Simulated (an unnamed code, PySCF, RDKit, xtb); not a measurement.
**C8H9F5O2: ranking a sample of isomers**

Which of a sample of isomers of C8H9F5O2 is the most stable in the gas at 298.15 K, and what are its properties? The sample is small against all isomers, and the most stable one of this formula need not be in it. One structure proposed beforehand is put among the starts (marked given), to see whether the search confirms or beats it.

Plan: many cheap relaxations first (GFN2-xTB), then density-functional screening, relaxation at PBE-D3(BJ)/def2-SVP, vibrations (at GFN2-xTB) and a final energy. The numbers are computed, not measured.

3 further runs of the same task are left out: 3 set aside as unsound or not needed.

## Step 1: Possible bonding patterns

Isomers were drawn by moving bonds and hydrogen atoms under normal valences; this is a sample, not all of them. O–O, O–halogen and N–halogen bonds and N–N–N chains are not drawn. That gives 24 candidates.

c021 C=C[C@H](F)[C@H](CF)OC(=O)C(F)(F)CF; c030 C=C(CF)CCOC(=O)[C@H](F)C(F)(F)F; c032 C=C(CCOCF)C(=O)[C@H](F)C(F)(F)F; c082 C[C@H](F)C[C@@]1(CC(F)F)OC(=O)C1(F)F; c122 C=C[C@H](F)[C@@H](CF)OC(=O)C(F)(F)CF; c172 O=C1O[C@H](F)C[C@@H](CC(F)F)CC1(F)F; c181 C[C@]1(CC(F)F)CC(F)(F)C(=O)O[C@@H]1F; c252 C[C@]1(CC(F)F)C[C@@H](F)OC(=O)C1(F)F; c308 C[C@H](F)C[C@]1(CC(F)F)OC(=O)C1(F)F; c324 O=C1[C@H](F)[C@]1(CCOCF)CC(F)(F)F; c335 C=C(C)CC(F)(F)OC(=O)[C@H](F)C(F)F; c371 C[C@]1(CC(F)F)[C@@H](F)COC(=O)C1(F)F; c379 C=C[C@H](CF)[C@H](F)OC(=O)C(F)(F)CF; c383 C=C[C@H](CF)[C@@H](F)OC(=O)C(F)(F)CF; c483 O=C(C[C@]1(CF)CCO1)C(F)(F)C(F)F; c497 C=C(CF)C[C@H](F)OC(=O)C(F)(F)CF; c535 C[C@]1(CC(F)F)C[C@H](F)OC(=O)C1(F)F; c702 C[C@]1(CC(F)F)[C@H](F)COC(=O)C1(F)F; c706 C[C@]1(CC(F)F)CC(F)(F)C(=O)O[C@H]1F; c728 O=C1O[C@H](F)C[C@H](CC(F)F)CC1(F)F; c833 O=C1[C@H](F)[C@@]1(CCOCF)CC(F)(F)F; c850 C=C(CC(F)(F)OC(=O)[C@H](C)F)C(F)F; c867 C=C(C)CCOC(=O)C(F)(F)C(F)(F)F; c997 C[C@]1(CC(=O)C(F)(F)C(F)(F)F)CCO1.

Candidates are built by distance geometry, with a force field where one applies, in up to four conformers (letters a to d).

## Step 2: Search with GFN2-xTB

All 96 starts are relaxed the same way. One of them, c706a (drawn by moving bonds, embedded by distance geometry and MMFF94), in full:

File start.xyz:

```xyz
24
c706a
C      1.798924     1.699442     0.010547
C      0.468455     1.092133    -0.354182
C      0.412444     0.648184    -1.820737
C      1.361833    -0.481811    -2.282719
C     -0.693483     2.167118    -0.183329
C     -0.932213     2.569307     1.222033
C     -0.935519     1.383067     2.200069
C      0.058286    -0.016712     0.581623
F      2.663420    -0.105196    -2.123146
F      1.119327    -1.571133    -1.474310
F      0.113354     3.420994     1.612895
F     -2.075063     3.282071     1.274082
F     -1.147078    -0.533902     0.165692
O     -1.646604     1.377159     3.263260
O     -0.092824     0.364016     1.959267
H      2.066138     2.474450    -0.634397
H      2.600875     0.907657    -0.033287
H      1.829613     2.041689     1.028306
H     -0.636111     0.307121    -2.086474
H      0.595945     1.505487    -2.475775
H      1.214648    -0.747945    -3.316842
H     -0.446806     3.063164    -0.774681
H     -1.632520     1.765639    -0.560765
H      0.806778    -0.861182     0.607369
```

Started as:

```sh
$ xtb start.xyz --gfn 2 --opt
```

The program printed, cut to the lines that bear on the results:

```text
* xtb version 6.7.1
[...]
          :  # basis functions                  69          :
[...]
          :  # electrons                        88          :
[...]
          :  Hamiltonian                  GFN2-xTB          :
[...]
          :  net charge                          0          :
          :  unpaired electrons                  0          :
[...]
   *** convergence criteria satisfied after 10 iterations ***
[...]
   *** GEOMETRY OPTIMIZATION CONVERGED AFTER 21 ITERATIONS ***
[...]
   *** convergence criteria satisfied after 3 iterations ***
[...]
         ::                     SUMMARY                     ::
         :::::::::::::::::::::::::::::::::::::::::::::::::::::
         :: total energy             -53.543993057715 Eh    ::
         :: gradient norm              0.000626891059 Eh/a0 ::
         :: HOMO-LUMO gap              4.308950506664 eV    ::
         ::.................................................::
         :: SCC energy               -53.891923532990 Eh    ::
         :: -> isotropic ES            0.106141730355 Eh    ::
         :: -> anisotropic ES          0.002035355723 Eh    ::
         :: -> anisotropic XC         -0.024253007482 Eh    ::
         :: -> dispersion             -0.021394693634 Eh    ::
         :: repulsion energy           0.347930475276 Eh    ::
         :: add. restraining           0.000000000000 Eh    ::
         :: total charge               0.000000000000 e     ::
         :::::::::::::::::::::::::::::::::::::::::::::::::::::
[...]
        44        2.0000           -0.4507120             -12.2645 (HOMO)
        45                         -0.2923610              -7.9555 (LUMO)
[...]
          | TOTAL ENERGY              -53.543993057715 Eh   |
          | GRADIENT NORM               0.000626891059 Eh/α |
          | HOMO-LUMO GAP               4.308950506664 eV   |
           -------------------------------------------------
[...]
```

## Step 3: The minima found

96 of the 96 relaxations converged; 1 ended on a minimum already found. 95 distinct structures remain, the lowest 22 here:

```csv
label,start,SMILES after,spin,energy (kcal/mol)
c181a,drawn,C[C@]1(CC(F)F)CC(F)(F)C(=O)O[C@@H]1F,singlet,0.0
c535c,drawn,C[C@]1(CC(F)F)C[C@H](F)OC(=O)C1(F)F,singlet,0.1
c535d,drawn,C[C@]1(CC(F)F)C[C@H](F)OC(=O)C1(F)F,singlet,0.1
c706a,drawn,C[C@]1(CC(F)F)CC(F)(F)C(=O)O[C@H]1F,singlet,0.2
c535a,drawn,C[C@]1(CC(F)F)C[C@H](F)OC(=O)C1(F)F,singlet,0.5
c181b,drawn,C[C@]1(CC(F)F)CC(F)(F)C(=O)O[C@@H]1F,singlet,0.6
c706d,drawn,C[C@]1(CC(F)F)CC(F)(F)C(=O)O[C@H]1F,singlet,0.7
c706b,drawn,C[C@]1(CC(F)F)CC(F)(F)C(=O)O[C@H]1F,singlet,0.7
c181d,drawn,C[C@]1(CC(F)F)CC(F)(F)C(=O)O[C@@H]1F,singlet,0.7
c252b,drawn,C[C@]1(CC(F)F)C[C@@H](F)OC(=O)C1(F)F,singlet,0.8
c706c,drawn,C[C@]1(CC(F)F)CC(F)(F)C(=O)O[C@H]1F,singlet,1.0
c252a,drawn,C[C@]1(CC(F)F)C[C@@H](F)OC(=O)C1(F)F,singlet,1.1
c252c,drawn,C[C@]1(CC(F)F)C[C@@H](F)OC(=O)C1(F)F,singlet,1.4
c252d,drawn,C[C@]1(CC(F)F)C[C@@H](F)OC(=O)C1(F)F,singlet,1.8
c535b,drawn,C[C@]1(CC(F)F)C[C@H](F)OC(=O)C1(F)F,singlet,2.1
c181c,drawn,C[C@]1(CC(F)F)CC(F)(F)C(=O)O[C@@H]1F,singlet,2.7
c728c,drawn,O=C1O[C@H](F)C[C@H](CC(F)F)CC1(F)F,singlet,3.4
c728a,drawn,O=C1O[C@H](F)C[C@H](CC(F)F)CC1(F)F,singlet,3.7
c172b,drawn,O=C1O[C@H](F)C[C@@H](CC(F)F)CC1(F)F,singlet,4.0
c702a,drawn,C[C@]1(CC(F)F)[C@H](F)COC(=O)C1(F)F,singlet,4.1
c172a,drawn,O=C1O[C@H](F)C[C@@H](CC(F)F)CC1(F)F,singlet,4.3
c371b,drawn,C[C@]1(CC(F)F)[C@@H](F)COC(=O)C1(F)F,singlet,4.5
```

## Step 4: Second filter: single points

A choice of the minima (the low ones first, few conformers of a pattern, up to a cap) and the lowest that fell apart get a single point at r2SCAN-D4/def2-SVP on the tight-binding geometry, and one at HF/STO-3G for comparison. The lowest singlets are also tried as triplets at the same geometry (label ending in t). Within 30 kcal/mol but not screened, among others: c535a, c706b, c181d, c252b, c706c, c252a, c252c, c252d, c535b, c181c and 35 more. The first, c181a:

File input.yaml:

```yaml
crystal:
  periodic: [false, false, false]
  atoms:
    - {symbol: C, position_ang: [-1.787832, 0.465881, -1.633486]}
    - {symbol: C, position_ang: [-0.979860, -0.270535, -0.564624]}
    - {symbol: C, position_ang: [-0.052455, -1.346672, -1.168156]}
    - {symbol: C, position_ang: [0.720340, -0.944781, -2.420476]}
    - {symbol: C, position_ang: [-1.938881, -0.919038, 0.446290]}
    - {symbol: C, position_ang: [-1.183541, -1.533931, 1.613611]}
    - {symbol: C, position_ang: [0.108226, -0.797048, 2.076275]}
    - {symbol: C, position_ang: [-0.160317, 0.746673, 0.248449]}
    - {symbol: F, position_ang: [1.314780, 0.267449, -2.294435]}
    - {symbol: F, position_ang: [-0.086032, -0.855325, -3.503541]}
    - {symbol: F, position_ang: [-2.001734, -1.672494, 2.685745]}
    - {symbol: F, position_ang: [-0.788537, -2.809561, 1.296605]}
    - {symbol: F, position_ang: [-1.021522, 1.655582, 0.810771]}
    - {symbol: O, position_ang: [0.699163, -1.137310, 3.049038]}
    - {symbol: O, position_ang: [0.587314, 0.179585, 1.284744]}
    - {symbol: H, position_ang: [-1.138596, 1.039645, -2.288537]}
    - {symbol: H, position_ang: [-2.347258, -0.245095, -2.235285]}
    - {symbol: H, position_ang: [-2.485913, 1.155119, -1.165863]}
    - {symbol: H, position_ang: [-0.651403, -2.216951, -1.444416]}
    - {symbol: H, position_ang: [0.682204, -1.668170, -0.427307]}
    - {symbol: H, position_ang: [1.508580, -1.674986, -2.661243]}
    - {symbol: H, position_ang: [-2.545510, -1.695173, -0.024580]}
    - {symbol: H, position_ang: [-2.610170, -0.159030, 0.852511]}
    - {symbol: H, position_ang: [0.551220, 1.323346, -0.354217]}
basis:
  gaussian:
    orbitals: def2-SVP
hamiltonian:
  xc: {name: r2SCAN}
  dispersion: d4
scf:
  lower_state_search: off
```

Started as:

```sh
$ dft run input.yaml --threads 8 --pin off --max-ram 13920MiB --events-out events.jsonl --progress --plain --runs-dir runs
```

The program printed, cut to the lines that bear on the results:

```text
Warning: RAYON_NUM_THREADS=8 ignored (pool sized by the plan → 8); use --threads N
Functional definition: r2SCAN
  name "r2SCAN"
[...]
2812 factors; their error is unknown
[...]
mean field -26089.32129218 eV, -958.7648735105 hartree, gradient 5.2e-6 eV, S^2 0.000000; 0 other end points of the search recorded, 0 dependent functions left out
reference -26089.32130211 eV, -958.7648738755 hartree; 59, 59 occupied and 196, 196 virtual orbitals, 2812 factors
Total energy: -26089.53673892 eV, -958.7727910321 hartree
Checks for a lower state left out: stability, starts, cluster_reference, orbital_swaps, neighbouring_geometries, increment
```

Run time: 3.3 s. Hardware: 8 threads of AMD EPYC 7R43 (Zen 3), shared host; peak memory 0.53 GiB.

Relative energies in kcal/mol, each column from its lowest structure that stays in one piece:

```csv
label,SMILES,spin,GFN2-xTB,HF/STO-3G,r2SCAN-D4/def2-SVP
c535c,C[C@]1(CC(F)F)C[C@H](F)OC(=O)C1(F)F,singlet,0.1,0.6,0.0
c535d,C[C@]1(CC(F)F)C[C@H](F)OC(=O)C1(F)F,singlet,0.1,0.6,0.1
c181a,C[C@]1(CC(F)F)CC(F)(F)C(=O)O[C@@H]1F,singlet,0.0,0.0,0.8
c181b,C[C@]1(CC(F)F)CC(F)(F)C(=O)O[C@@H]1F,singlet,0.6,0.5,1.1
c706a,C[C@]1(CC(F)F)CC(F)(F)C(=O)O[C@H]1F,singlet,0.2,0.1,1.3
c706d,C[C@]1(CC(F)F)CC(F)(F)C(=O)O[C@H]1F,singlet,0.7,0.0,1.3
c181at,C[C@]1(CC(F)F)CC(F)(F)C(=O)O[C@@H]1F,triplet,–,–,105.1
c535ct,C[C@]1(CC(F)F)C[C@H](F)OC(=O)C1(F)F,triplet,–,–,106.9
```

## Step 5: Relaxing the best candidates

3 candidates are relaxed at PBE-D3(BJ)/def2-SVP (chosen among the lowest in one piece). The first, c535c:

File input.yaml:

```yaml
crystal:
  periodic: [false, false, false]
  atoms:
    - {symbol: C, position_ang: [0.325097, -1.572710, -1.950035]}
    - {symbol: C, position_ang: [1.043998, -0.958869, -0.745059]}
    - {symbol: C, position_ang: [1.081584, -1.942410, 0.445928]}
    - {symbol: C, position_ang: [-0.205503, -2.067065, 1.251018]}
    - {symbol: C, position_ang: [0.460256, 0.402681, -0.336942]}
    - {symbol: C, position_ang: [0.600660, 1.447035, -1.435965]}
    - {symbol: C, position_ang: [2.611233, 0.395303, -2.280137]}
    - {symbol: C, position_ang: [2.495355, -0.665619, -1.156418]}
    - {symbol: F, position_ang: [-1.306633, -2.201270, 0.476646]}
    - {symbol: F, position_ang: [-0.422774, -0.963334, 2.011174]}
    - {symbol: F, position_ang: [-0.390870, 1.265092, -2.369554]}
    - {symbol: F, position_ang: [3.145523, -1.790580, -1.530991]}
    - {symbol: F, position_ang: [3.205577, -0.175402, -0.088838]}
    - {symbol: O, position_ang: [1.806988, 1.463511, -2.146110]}
    - {symbol: O, position_ang: [3.418153, 0.328948, -3.148964]}
    - {symbol: H, position_ang: [0.419845, -0.943342, -2.831864]}
    - {symbol: H, position_ang: [-0.731895, -1.700963, -1.738119]}
    - {symbol: H, position_ang: [0.757081, -2.542689, -2.186079]}
    - {symbol: H, position_ang: [1.850429, -1.627697, 1.156283]}
    - {symbol: H, position_ang: [1.349233, -2.931361, 0.070948]}
    - {symbol: H, position_ang: [-0.173688, -2.929914, 1.934377]}
    - {symbol: H, position_ang: [-0.604794, 0.310370, -0.119876]}
    - {symbol: H, position_ang: [0.967927, 0.764573, 0.559481]}
    - {symbol: H, position_ang: [0.460392, 2.466244, -1.049523]}
basis:
  gaussian:
    orbitals: def2-SVP
scf:
  lower_state_search: off
relax:
  f_tol: 0.006
hamiltonian:
  xc: {name: PBE}
  dispersion: d3bj
```

Started as:

```sh
$ dft run input.yaml --threads 8 --pin off --max-ram 13920MiB --events-out events.jsonl --progress --plain --runs-dir runs
```

The program printed, cut to the lines that bear on the results:

```text
Warning: RAYON_NUM_THREADS=8 ignored (pool sized by the plan → 8); use --threads N
[...]
Functional definition: PBE
  name "PBE"
[...]
2812 factors; their error is unknown
[...]
mean field -26074.18265933 eV, -958.2085390146 hartree, gradient 6.0e-6 eV, S^2 0.000000; 0 other end points of the search recorded, 0 dependent functions left out
[...]
reference -26074.18269546 eV, -958.2085403424 hartree; 59, 59 occupied and 196, 196 virtual orbitals, 2812 factors
[...]
Atom 20 at    -0.040273    -2.895245     2.068244 Å, force    -0.000082     0.000045    -0.000144 eV/Å
Atom 21 at    -0.527627     0.469074    -0.009613 Å, force     0.000282     0.000142    -0.000404 eV/Å
Atom 22 at     1.120780     0.865012     0.529259 Å, force    -0.000040    -0.000236    -0.000147 eV/Å
Atom 23 at     0.549736     2.553256    -1.076228 Å, force     0.000115     0.000099     0.000007 eV/Å
Dipole moment:    -0.319772    -0.122041     0.709004 e Å
Checks for a lower state left out: stability, starts, cluster_reference, orbital_swaps, neighbouring_geometries, increment
```

Wall time 66 s (8 threads of AMD EPYC 7R43 (Zen 3), shared host); peak memory 0.49 GiB.

Energy change by step (eV): 0.0000, -0.1069, -0.1218, -0.1236, -0.1241, -0.1253, -0.1258, -0.1263, -0.1267, -0.1272, -0.1283, -0.1289, -0.1296, -0.1302, -0.1305, -0.1307, -0.1310, -0.1311, -0.1311, -0.1311, -0.1311.

After the run. Some bond lengths: C1–C2 1.542 Å, C2–C3 1.548 Å, C3–C4 1.518 Å, C2–C5 1.545 Å, C5–C6 1.519 Å, C2–C8 1.541 Å, C7–C8 1.553 Å, C4–F9 1.371 Å, C4–F10 1.376 Å, C6–F11 1.383 Å, C8–F12 1.358 Å, C8–F13 1.385 Å, C6–O14 1.421 Å, C7–O14 1.369 Å, C7–O15 1.202 Å, C1–H16 1.107 Å. Some angles: C1–C2–C3 112.1°, C1–C2–C5 112.7°, C1–C2–C8 108.1°, C3–C2–C5 111.9°, C3–C2–C8 107.0°, C5–C2–C8 104.6°, C2–C3–C4 118.4°, C3–C4–F9 112.1°, C3–C4–F10 111.5°, F9–C4–F10 107.2°.

## Step 6: After refinement

```csv
label,spin,r2SCAN-D4/def2-SVP (kcal/mol),"PBE-D3(BJ)/def2-SVP, relaxed (kcal/mol)",time
c535d,singlet,0.1,0.0,29 s
c535c,singlet,0.0,0.0,66 s
c181a,singlet,0.8,0.5,36 s
```

c535d: Some bond lengths: C1–C2 1.542 Å, C2–C3 1.546 Å, C3–C4 1.516 Å, C2–C5 1.544 Å, C5–C6 1.518 Å, C2–C8 1.538 Å, C7–C8 1.554 Å, C4–F9 1.367 Å, C4–F10 1.378 Å, C6–F11 1.384 Å, C8–F12 1.358 Å, C8–F13 1.383 Å, C6–O14 1.421 Å, C7–O14 1.370 Å, C7–O15 1.201 Å, C1–H16 1.107 Å. Some angles: C1–C2–C3 111.3°, C1–C2–C5 112.8°, C1–C2–C8 108.4°, C3–C2–C5 111.4°, C3–C2–C8 107.9°, C5–C2–C8 104.8°, C2–C3–C4 116.0°, C3–C4–F9 109.1°, C3–C4–F10 111.0°, F9–C4–F10 107.4°.

c535c: Some bond lengths: C1–C2 1.542 Å, C2–C3 1.548 Å, C3–C4 1.518 Å, C2–C5 1.545 Å, C5–C6 1.519 Å, C2–C8 1.541 Å, C7–C8 1.553 Å, C4–F9 1.371 Å, C4–F10 1.376 Å, C6–F11 1.383 Å, C8–F12 1.358 Å, C8–F13 1.385 Å, C6–O14 1.421 Å, C7–O14 1.369 Å, C7–O15 1.202 Å, C1–H16 1.107 Å. Some angles: C1–C2–C3 112.1°, C1–C2–C5 112.7°, C1–C2–C8 108.1°, C3–C2–C5 111.9°, C3–C2–C8 107.0°, C5–C2–C8 104.6°, C2–C3–C4 118.4°, C3–C4–F9 112.1°, C3–C4–F10 111.5°, F9–C4–F10 107.2°.

c181a: Some bond lengths: C1–C2 1.538 Å, C2–C3 1.552 Å, C3–C4 1.520 Å, C2–C5 1.545 Å, C5–C6 1.516 Å, C6–C7 1.556 Å, C2–C8 1.544 Å, C4–F9 1.377 Å, C4–F10 1.371 Å, C6–F11 1.360 Å, C6–F12 1.385 Å, C8–F13 1.384 Å, C7–O14 1.201 Å, C7–O15 1.373 Å, C8–O15 1.420 Å, C1–H16 1.106 Å. Some angles: C1–C2–C3 112.3°, C1–C2–C5 109.0°, C1–C2–C8 109.1°, C3–C2–C5 110.4°, C3–C2–C8 110.2°, C5–C2–C8 105.6°, C2–C3–C4 118.3°, C3–C4–F9 111.6°, C3–C4–F10 111.8°, F9–C4–F10 107.2°.

## Step 7: Harmonic analysis of the finalists

The lowest few in one piece go on as finalists. In this search the thermal terms come from GFN2-xTB at its own nearest minimum. The first, c535d:

File start.xyz:

```xyz
24
c535d
C      0.375652    -0.306780     0.555524
C     -0.486024     0.220067    -0.609123
C     -1.161198    -0.940046    -1.376210
C     -0.247989    -2.066789    -1.816301
C      0.298657     1.145149    -1.564399
C      0.841622     2.394015    -0.893803
C     -1.096277     2.438978     0.605373
C     -1.597209     1.110029    -0.026131
F     -0.975659    -2.980198    -2.525980
F      0.748895    -1.598666    -2.645215
F      1.941882     2.081023    -0.114068
F     -2.323753     0.442136     0.907410
F     -2.470906     1.488218    -1.028614
O     -0.083787     3.077542    -0.059960
O     -1.629022     2.948503     1.554064
H     -0.197326    -1.033583     1.163001
H      1.289267    -0.798668     0.170441
H      0.713771     0.506152     1.225482
H     -1.678176    -0.559362    -2.279622
H     -1.938157    -1.391987    -0.726430
H      0.245489    -2.602590    -0.974624
H     -0.374041     1.463809    -2.386030
H      1.143615     0.603972    -2.028414
H      1.172324     3.150678    -1.635533
```

Started as:

```sh
$ xtb start.xyz --gfn 2 --ohess tight
```

The program printed, cut to the lines that bear on the results:

```text
[...]
         ::                     SUMMARY                     ::
         :::::::::::::::::::::::::::::::::::::::::::::::::::::
         :: total energy             -53.544112210954 Eh    ::
         :: gradient norm              0.000221796571 Eh/a0 ::
         :: HOMO-LUMO gap              4.295389653781 eV    ::
         ::.................................................::
         :: SCC energy               -53.892858596361 Eh    ::
         :: -> isotropic ES            0.105706438141 Eh    ::
         :: -> anisotropic ES          0.002158047316 Eh    ::
         :: -> anisotropic XC         -0.024371488776 Eh    ::
         :: -> dispersion             -0.021424996294 Eh    ::
         :: repulsion energy           0.348746385408 Eh    ::
         :: add. restraining           0.000000000000 Eh    ::
         :: total charge               0.000000000000 e     ::
         :::::::::::::::::::::::::::::::::::::::::::::::::::::
[...]
          | TOTAL ENERGY              -53.544112210954 Eh   |
          | TOTAL ENTHALPY            -53.362012864578 Eh   |
          | TOTAL FREE ENERGY         -53.418389802073 Eh   |
          | GRADIENT NORM               0.000221832613 Eh/α |
[...]
```

## Step 8: Zero-point energy and free-energy terms

As xtb prints them, at 298.15 K, with its own treatment of low modes:

```csv
label,SMILES,spin,lowest mode (cm⁻¹),zero-point (kcal/mol),G − E (kcal/mol)
c535d,C[C@]1(CC(F)F)C[C@H](F)OC(=O)C1(F)F,singlet,26,104.6,78.9
c535c,C[C@]1(CC(F)F)C[C@H](F)OC(=O)C1(F)F,singlet,40,104.8,79.1
c181a,C[C@]1(CC(F)F)CC(F)(F)C(=O)O[C@@H]1F,singlet,37,104.8,79.4
```

(Continued in part 2 of 2.)
